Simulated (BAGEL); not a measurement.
# CH4AlO2 (SMILES C[O][Al][OH]) at UHF/6-31G(d) (density fitting with qzvpp-jkfit, spherical functions)

Aim: the vertical doublet–quartet gap of CH4AlO2 at UHF/6-31G* (density fitting with qzvpp-jkfit, spherical functions), from 2 runs. 

Program for the calculation: BAGEL 1.2.2.

3 further runs of the same task are left out: 2 that didn't finish, 1 set aside as unsound or not needed.

## (1) The system as given

CH4AlO2 has 8 atoms, charge 0, and is taken as a doublet. SMILES: `C[O][Al][OH]`. Geometry: relaxed at PBE0-D4/def2-TZVP. This is one conformer, not always the lowest.

Bond lengths: C1–O2 1.394 Å, O2–Al3 1.683 Å, Al3–O4 1.701 Å, C1–H5 1.097 Å, C1–H6 1.095 Å, C1–H7 1.095 Å, O4–H8 0.956 Å. Angles: C1–O2–Al3 139.7°, O2–Al3–O4 116.5°, O2–C1–H5 112.7°, O2–C1–H6 110.1°, O2–C1–H7 110.0°, Al3–O4–H8 121.5°, H5–C1–H6 108.0°, H5–C1–H7 108.0°, H6–C1–H7 107.9°.

## (2) The energy at UHF/6-31G(d) (density fitting with qzvpp-jkfit, spherical functions)

The input, calc.json:

```json
{ "bagel" : [

{
  "title" : "molecule",
  "basis" : "6-31gs.json",
  "df_basis" : "qzvpp-jkfit",
  "angstrom" : true,
  "geometry" : [
    { "atom" : "C", "xyz" : [       0.292700,       1.365900,      -0.669900 ] },
    { "atom" : "O", "xyz" : [      -0.035800,       0.282500,       0.144300 ] },
    { "atom" : "Al", "xyz" : [      -0.062600,      -1.399600,       0.093000 ] },
    { "atom" : "O", "xyz" : [      -0.601900,      -2.191900,       1.497900 ] },
    { "atom" : "H", "xyz" : [       0.661200,       1.058300,      -1.655900 ] },
    { "atom" : "H", "xyz" : [      -0.585400,       2.002400,      -0.820800 ] },
    { "atom" : "H", "xyz" : [       1.070000,       1.971500,      -0.192500 ] },
    { "atom" : "H", "xyz" : [      -0.646300,      -3.146000,       1.548200 ] }
  ]
},

{
  "title" : "uhf",
  "nopen" : 1
},

{
  "title" : "print",
  "file" : "orbitals.molden",
  "orbitals" : true
}

]}
```

The basis set 6-31G* is read from a file made from the Basis Set Exchange's data (not shown).

Run with:

```sh
BAGEL_NUM_THREADS=1 BAGEL calc.json > calc.out
```

Log:

```text
* using 1 threads per process

  ===============================================================
  ===============================================================

  *** Geometry ***

  { "atom" : "C", "xyz" : [      0.553123,      2.581177,     -1.265928 ] },
  { "atom" : "O", "xyz" : [     -0.067652,      0.533848,      0.272687 ] },
  { "atom" : "Al", "xyz" : [     -0.118297,     -2.644861,      0.175745 ] },
  { "atom" : "O", "xyz" : [     -1.137426,     -4.142091,      2.830621 ] },
  { "atom" : "H", "xyz" : [      1.249487,      1.999897,     -3.129197 ] },
  { "atom" : "H", "xyz" : [     -1.106246,      3.783988,     -1.551087 ] },
  { "atom" : "H", "xyz" : [      2.022007,      3.725595,     -0.363772 ] },
  { "atom" : "H", "xyz" : [     -1.221330,     -5.945078,      2.925674 ] },

  Number of auxiliary basis functions:      429

  Since a DF basis is specified, we compute 2- and 3-index integrals:
    o Being stored without compression. Storage requirement is 0.016 GB

  Number of basis functions:       68
  Number of electrons      :       39

    * METHOD: MOLECULE                             0.18

  *** Open-shell HF ***

  === Nuclear Repulsion ===
   149.1814185600

      * DIIS with orbital gradients will be used.

  === UHF iteration (6-31gs.json) ===
      0       -431.51036759          0.06116195           0.07
      1       -431.70141688          0.04616388           0.07
      2       -431.79450015          0.03162781           0.07
      3       -431.87563584          0.00143485           0.07
      4       -431.87665459          0.00053330           0.07
      5       -431.87678675          0.00023324           0.07
      6       -431.87682995          0.00008731           0.07
      7       -431.87683712          0.00003808           0.07
      8       -431.87683888          0.00001308           0.08
      9       -431.87683936          0.00000594           0.08
     10       -431.87683948          0.00000144           0.08
     11       -431.87683949          0.00000052           0.07
     12       -431.87683949          0.00000023           0.07
     13       -431.87683949          0.00000010           0.08
     14       -431.87683949          0.00000005           0.08
     15       -431.87683949          0.00000003           0.08
     16       -431.87683949          0.00000002           0.08
     17       -431.87683949          0.00000001           0.08
    * SCF iteration converged.

    * S^2 (UHF) is 0.7530

    * Permanent dipole moment:
           (   -0.296206,     0.451502,     0.838374) a.u.

    * METHOD: UHF                                  1.49

    * METHOD: PRINT                                0.01

  ===============================================================
```

Wall time 1.8 s (1 thread of Arm Neoverse V1, shared host).

## (3) The quartet

The input, calc.json:

```json
{ "bagel" : [

{
  "title" : "molecule",
  "basis" : "6-31gs.json",
  "df_basis" : "qzvpp-jkfit",
  "angstrom" : true,
  "geometry" : [
    { "atom" : "C", "xyz" : [    0.292700,    1.365900,   -0.669900 ] },
    { "atom" : "O", "xyz" : [   -0.035800,    0.282500,    0.144300 ] },
    { "atom" : "Al", "xyz" : [   -0.062600,   -1.399600,    0.093000 ] },
    { "atom" : "O", "xyz" : [   -0.601900,   -2.191900,    1.497900 ] },
    { "atom" : "H", "xyz" : [    0.661200,    1.058300,   -1.655900 ] },
    { "atom" : "H", "xyz" : [   -0.585400,    2.002400,   -0.820800 ] },
    { "atom" : "H", "xyz" : [    1.070000,    1.971500,   -0.192500 ] },
    { "atom" : "H", "xyz" : [   -0.646300,   -3.146000,    1.548200 ] }
  ]
},
{
  "title" : "uhf",
  "charge" : 0,
  "nopen" : 3
},
{
  "title" : "print",
  "file" : "orbitals.molden",
  "orbitals" : true
}

]}
```

The basis set 6-31G* is read from a file made from the Basis Set Exchange's data (not shown).

Run with:

```sh
BAGEL_NUM_THREADS=1 BAGEL calc.json > calc.out
```

Log:

```text
* using 1 threads per process

  ===============================================================
  ===============================================================

  *** Geometry ***

  { "atom" : "C", "xyz" : [      0.553123,      2.581177,     -1.265928 ] },
  { "atom" : "O", "xyz" : [     -0.067652,      0.533848,      0.272687 ] },
  { "atom" : "Al", "xyz" : [     -0.118297,     -2.644861,      0.175745 ] },
  { "atom" : "O", "xyz" : [     -1.137426,     -4.142091,      2.830621 ] },
  { "atom" : "H", "xyz" : [      1.249487,      1.999897,     -3.129197 ] },
  { "atom" : "H", "xyz" : [     -1.106246,      3.783988,     -1.551087 ] },
  { "atom" : "H", "xyz" : [      2.022007,      3.725595,     -0.363772 ] },
  { "atom" : "H", "xyz" : [     -1.221330,     -5.945078,      2.925674 ] },

  Number of auxiliary basis functions:      429

  Since a DF basis is specified, we compute 2- and 3-index integrals:
    o Being stored without compression. Storage requirement is 0.016 GB

  Number of basis functions:       68
  Number of electrons      :       39

    * METHOD: MOLECULE                             0.18

  *** Open-shell HF ***

  === Nuclear Repulsion ===
   149.1814185600

      * DIIS with orbital gradients will be used.

  === UHF iteration (6-31gs.json) ===
      0       -431.23351668          0.05951386           0.08
      1       -431.43194312          0.04875210           0.08
      2       -431.55644171          0.03348115           0.08
      3       -431.66194647          0.00528785           0.08
      4       -431.67788314          0.00242498           0.08
      5       -431.68043865          0.00110406           0.08
      6       -431.68091498          0.00024905           0.08
      7       -431.68094642          0.00010798           0.08
      8       -431.68095461          0.00002916           0.08
      9       -431.68095812          0.00001012           0.08
     10       -431.68095889          0.00000479           0.08
     11       -431.68095908          0.00000267           0.08
     12       -431.68095913          0.00000180           0.08
     13       -431.68095914          0.00000154           0.08
     14       -431.68095914          0.00000147           0.08
     15       -431.68095915          0.00000137           0.08
     16       -431.68095916          0.00000112           0.08
     17       -431.68095917          0.00000077           0.08
     18       -431.68095917          0.00000040           0.08
     19       -431.68095917          0.00000021           0.08
     20       -431.68095917          0.00000011           0.08
     21       -431.68095917          0.00000006           0.08
     22       -431.68095917          0.00000003           0.08
     23       -431.68095917          0.00000002           0.08
     24       -431.68095917          0.00000002           0.08
     25       -431.68095917          0.00000002           0.08
     26       -431.68095917          0.00000002           0.08
     27       -431.68095917          0.00000002           0.08
     28       -431.68095917          0.00000001           0.08
     29       -431.68095917          0.00000001           0.08
    * SCF iteration converged.

    * S^2 (UHF) is 3.7605

    * Permanent dipole moment:
           (   -0.429957,    -2.189677,     1.010753) a.u.

    * METHOD: UHF                                  2.51

    * METHOD: PRINT                                0.01

  ===============================================================
```

Run time: 2.8 s. Hardware: 1 thread of Arm Neoverse V1, shared host.

## (4) What came out

At UHF/6-31G* (density fitting with qzvpp-jkfit, spherical functions):

| quantity | value |
| --- | --- |
| doublet: total energy | -431.87684 Eh |
| doublet: dipole moment | 2.53 D |
| doublet: ⟨S²⟩ | 0.753 |
| quartet: total energy | -431.68096 Eh |
| quartet: dipole moment | 6.23 D |
| quartet: ⟨S²⟩ | 3.760 |
| vertical energy of the quartet above the doublet | 5.330 eV |

**Reading.** At this shape the quartet lies 5.33 eV (514 kJ/mol) above the doublet.
